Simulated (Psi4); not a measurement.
**TPSS/def2-TZVPP (core potential) run of PbS (SMILES [S][Pb])**

Aim: the energy change on altering one bond length of PbS at TPSS/def2-TZVPP (core potential), from 2 runs. 

The results are computed with Psi4 1.11.

1 further run of the same task is left out (it didn't finish).

## (1) Starting point

PbS: 2 atoms, total charge 0, spin state singlet. SMILES: `[S][Pb]`. The bond length is the measured one.

Bond lengths: S1–Pb2 2.287 Å.

## (2) The energy at TPSS/def2-TZVPP (core potential)

Contents of pbs.json:

```json
{
 "schema_name": "qcschema_input",
 "schema_version": 1,
 "molecule": {
  "schema_name": "qcschema_molecule",
  "schema_version": 2,
  "symbols": ["S", "Pb"],
  "geometry": [0.0, 0.0, 0.0, 0.0, 0.0, 4.32154475],
  "molecular_charge": 0,
  "molecular_multiplicity": 1,
  "fix_symmetry": "c1"
 },
 "driver": "energy",
 "model": {
  "method": "tpss",
  "basis": "def2-TZVPP"
 },
 "keywords": {
  "reference": "rks",
  "puream": true,
  "e_convergence": 1e-09,
  "d_convergence": 1e-08,
  "scf_type": "pk",
  "dft_radial_points": 99,
  "dft_spherical_points": 590,
  "scf_properties": ["LOWDIN_CHARGES", "MAYER_INDICES", "DIPOLE"]
 }
}
```

Launch:

```bash
$ psi4 --qcschema pbs.json -n 1 --memory 1600MB
```

stdout:

```text
[...]
    !!!  WARNING: ECP capability is in beta. Please check occupations closely.  !!!
[...]
  Running in c1 symmetry.
[...]
  Nuclear repulsion =   81.452355665181983
[...]
  Multiplicity = 1
[...]
  Nalpha       = 19
  Nbeta        = 19
[...]
    Number of basis functions: 92
[...]
 WARNING: Atomic UHF is not converging! Try casting from a smaller basis or call Rob at CCMST.
   -------------------------
[...]
   @RKS iter   1:  -590.80796933527586   -1.10428e+00   8.78613e-03 ADIIS/DIIS
[...]
   @RKS iter  13:  -591.09101687966381   -3.41061e-13   1.18933e-09 DIIS
[...]
    Orbital Energies [Eh]
    ---------------------
    Doubly Occupied:
       1A    -88.320849     2A     -7.700711     3A     -5.677163
       4A     -5.676616     5A     -5.676616     6A     -5.363300
       7A     -3.231806     8A     -3.231806     9A     -3.221819
      10A     -0.801312    11A     -0.799797    12A     -0.799797
      13A     -0.791655    14A     -0.791655    15A     -0.603532
      16A     -0.436720    17A     -0.228944    18A     -0.222207
      19A     -0.222207
[...]
  @RKS Final Energy:  -591.09101687966381
   => Energetics <=
    Nuclear Repulsion Energy =             81.4523556651819831
    One-Electron Energy =               -1049.1180365024167713
    Two-Electron Energy =                 418.2683366382360646
    DFT Exchange-Correlation Energy =     -41.6936726806651308
    Empirical Dispersion Energy =           0.0000000000000000
    VV10 Nonlocal Energy =                  0.0000000000000000
    Total Energy =                       -591.0910168796638118
[...]
 Multipole Moments:
 ------------------------------------------------------------------------------------
     Multipole            Electronic (a.u.)      Nuclear  (a.u.)        Total (a.u.)
 ------------------------------------------------------------------------------------
 L = 1.  Multiply by 2.5417464519 to convert [e a0] to [Debye]
 Dipole X            :          0.0000000            0.0000000            0.0000000
 Dipole Y            :         -0.0000000            0.0000000           -0.0000000
 Dipole Z            :         48.8098482          -47.2633244            1.5465238
 Magnitude           :                                                    1.5465238
[...]
```

The result, in JSON:

```text
{
 "driver": "energy",
 "model": {
  "method": "tpss",
  "basis": "def2-TZVPP"
 },
 "success": true,
 "return_result": -591.0910168796638,
 "properties": {
  "calcinfo_nbasis": 92,
  "calcinfo_nmo": 92,
  "calcinfo_nalpha": 19,
  "calcinfo_nbeta": 19,
  "calcinfo_natom": 2,
  "nuclear_repulsion_energy": 81.45235566518198,
  "return_energy": -591.0910168796638,
  "scf_one_electron_energy": -1049.1180365024168,
  "scf_two_electron_energy": 418.26833663823606,
  "scf_xc_energy": -41.69367268066513,
  "scf_dipole_moment": [1.7228390477413715e-08, -9.912336329327149e-09, 1.5465237604522173],
  "scf_total_energy": -591.0910168796638,
  "scf_iterations": 13
 }
}
```

Run time: 11 s. Hardware: 1 thread of AMD EPYC 9R45 (Zen 5), shared host; peak memory 0.93 GiB.

## (3) The distorted shape: energy and forces at TPSS/def2-TZVPP (core potential)

Contents of pbs.xyz:

```xyz
2
PbS
S      0.000000     0.000000    -0.343037
Pb     0.000000     0.000000     2.286863
```

Contents of job.py:

```python
import psi4

psi4.set_memory(1600000000)
psi4.set_num_threads(1)
psi4.set_output_file('psi4.out', False)

with open('pbs.xyz') as f:
    atoms = ''.join(f.readlines()[2:])
m = psi4.geometry('0 1\n' + atoms + 'symmetry c1\nno_reorient\nno_com')

options = {'basis': 'def2-TZVPP', 'reference': 'rks', 'puream': True, 'e_convergence': 1e-09, 'd_convergence': 1e-08, 'scf_type': 'pk', 'dft_radial_points': 99, 'dft_spherical_points': 590}
psi4.set_options(options)

e_tot, wfn = psi4.gradient("TPSS", return_wfn=True)
psi4.oeprop(wfn, "DIPOLE", "MAYER_INDICES", "WIBERG_LOWDIN_INDICES")
print('gradient / Eh bohr^-1')
print(e_tot.np.round(6))
print(f'energy = {wfn.energy():.10f} Eh')
for k, v in sorted(psi4.core.scalar_variables().items()):
    print(f'{k:45s} {v:18.10f}')
```

Launch:

```bash
$ python job.py
```

psi4.out:

```text
[...]
    !!!  WARNING: ECP capability is in beta. Please check occupations closely.  !!!
[...]
  Running in c1 symmetry.
[...]
  Nuclear repulsion =   70.827931919784021
[...]
  Multiplicity = 1
[...]
  Nalpha       = 19
  Nbeta        = 19
[...]
    Number of basis functions: 92
[...]
 WARNING: Atomic UHF is not converging! Try casting from a smaller basis or call Rob at CCMST.
   -------------------------
[...]
   @RKS iter   1:  -590.85294626046823   -1.18236e+00   7.73115e-03 DIIS/ADIIS
[...]
   @RKS iter  13:  -591.06745383996838   -5.68434e-13   7.54573e-09 DIIS
[...]
    Orbital Energies [Eh]
    ---------------------
    Doubly Occupied:
       1A    -88.321761     2A     -7.697639     3A     -5.674932
       4A     -5.673639     5A     -5.673639     6A     -5.380798
       7A     -3.248864     8A     -3.248864     9A     -3.239450
      10A     -0.816070    11A     -0.816069    12A     -0.807058
      13A     -0.807058    14A     -0.806573    15A     -0.575434
      16A     -0.457481    17A     -0.225284    18A     -0.201210
      19A     -0.201210
[...]
  @RKS Final Energy:  -591.06745383996838
   => Energetics <=
    Nuclear Repulsion Energy =             70.8279319197840209
    One-Electron Energy =               -1027.7308455157381104
    Two-Electron Energy =                 407.4424478802550311
    DFT Exchange-Correlation Energy =     -41.6069881242694066
    Empirical Dispersion Energy =           0.0000000000000000
    VV10 Nonlocal Energy =                  0.0000000000000000
    Total Energy =                       -591.0674538399683797
[...]
  -Total Gradient:
     Atom            X                  Y                   Z
    ------   -----------------  -----------------  -----------------
       1       -0.000000000084     0.000000000146    -0.062934386403
       2        0.000000000084    -0.000000000147     0.062958840603
[...]
 Multipole Moments:
 ------------------------------------------------------------------------------------
     Multipole            Electronic (a.u.)      Nuclear  (a.u.)        Total (a.u.)
 ------------------------------------------------------------------------------------
 L = 1.  Multiply by 2.5417464519 to convert [e a0] to [Debye]
 Dipole X            :          0.0000000            0.0000000            0.0000000
 Dipole Y            :         -0.0000000            0.0000000           -0.0000000
 Dipole Z            :        -82.5897681           84.7020489            2.1122809
 Magnitude           :                                                    2.1122809
[...]
```

Standard output:

```text
gradient / Eh bohr^-1
[[-0.        0.       -0.062934]
 [ 0.       -0.        0.062959]]
energy = -591.0674538400 Eh
CURRENT ENERGY                                   -591.0674538400
CURRENT REFERENCE ENERGY                         -591.0674538400
DD SOLVATION ENERGY                                 0.0000000000
DFT FUNCTIONAL TOTAL ENERGY                      -591.0674538400
DFT TOTAL ENERGY                                 -591.0674538400
DFT VV10 ENERGY                                     0.0000000000
DFT XC ENERGY                                     -41.6069881243
GRID ELECTRONS ALPHA                               19.0000000935
GRID ELECTRONS BETA                                19.0000000935
GRID ELECTRONS TOTAL                               38.0000001871
NUCLEAR REPULSION ENERGY                           70.8279319198
ONE-ELECTRON ENERGY                             -1027.7308455157
PCM POLARIZATION ENERGY                             0.0000000000
PE ENERGY                                           0.0000000000
SCF ITERATION ENERGY                             -591.0674538400
SCF ITERATIONS                                     13.0000000000
SCF TOTAL ENERGY                                 -591.0674538400
TWO-ELECTRON ENERGY                               407.4424478803
XC GRID RADIAL POINTS                              99.0000000000
XC GRID SPHERICAL POINTS                          590.0000000000
XC GRID TOTAL POINTS                           109019.0000000000
```

It took 14 s on 1 thread of AMD EPYC 9R45 (Zen 5), shared host; peak memory 0.93 GiB.

## (4) Summary of results

Level: TPSS/def2-TZVPP (core potential).

| quantity | value |
| --- | --- |
| first shape: total energy | -591.09102 Eh |
| first shape: dipole moment | 3.93 D |
| first shape: HOMO energy | -6.05 eV |
| first shape: LUMO energy | -2.97 eV |
| first shape: HOMO–LUMO gap | 3.08 eV |
| distorted shape: total energy | -591.06745 Eh |
| distorted shape: dipole moment | 5.37 D |
| distorted shape: HOMO energy | -5.48 eV |
| distorted shape: LUMO energy | -3.51 eV |
| distorted shape: HOMO–LUMO gap | 1.96 eV |
| distorted shape: largest force on an atom | 3.237 eV/Å |
| energy change with the S1–Pb2 bond stretched from 2.287 to 2.630 Å | 0.641 eV |

**Reading.** With the S1–Pb2 bond stretched from 2.287 to 2.630 Å the energy rises by 0.64 eV (61.9 kJ/mol). The first shape isn't relaxed at this level, so the change isn't measured from a minimum.
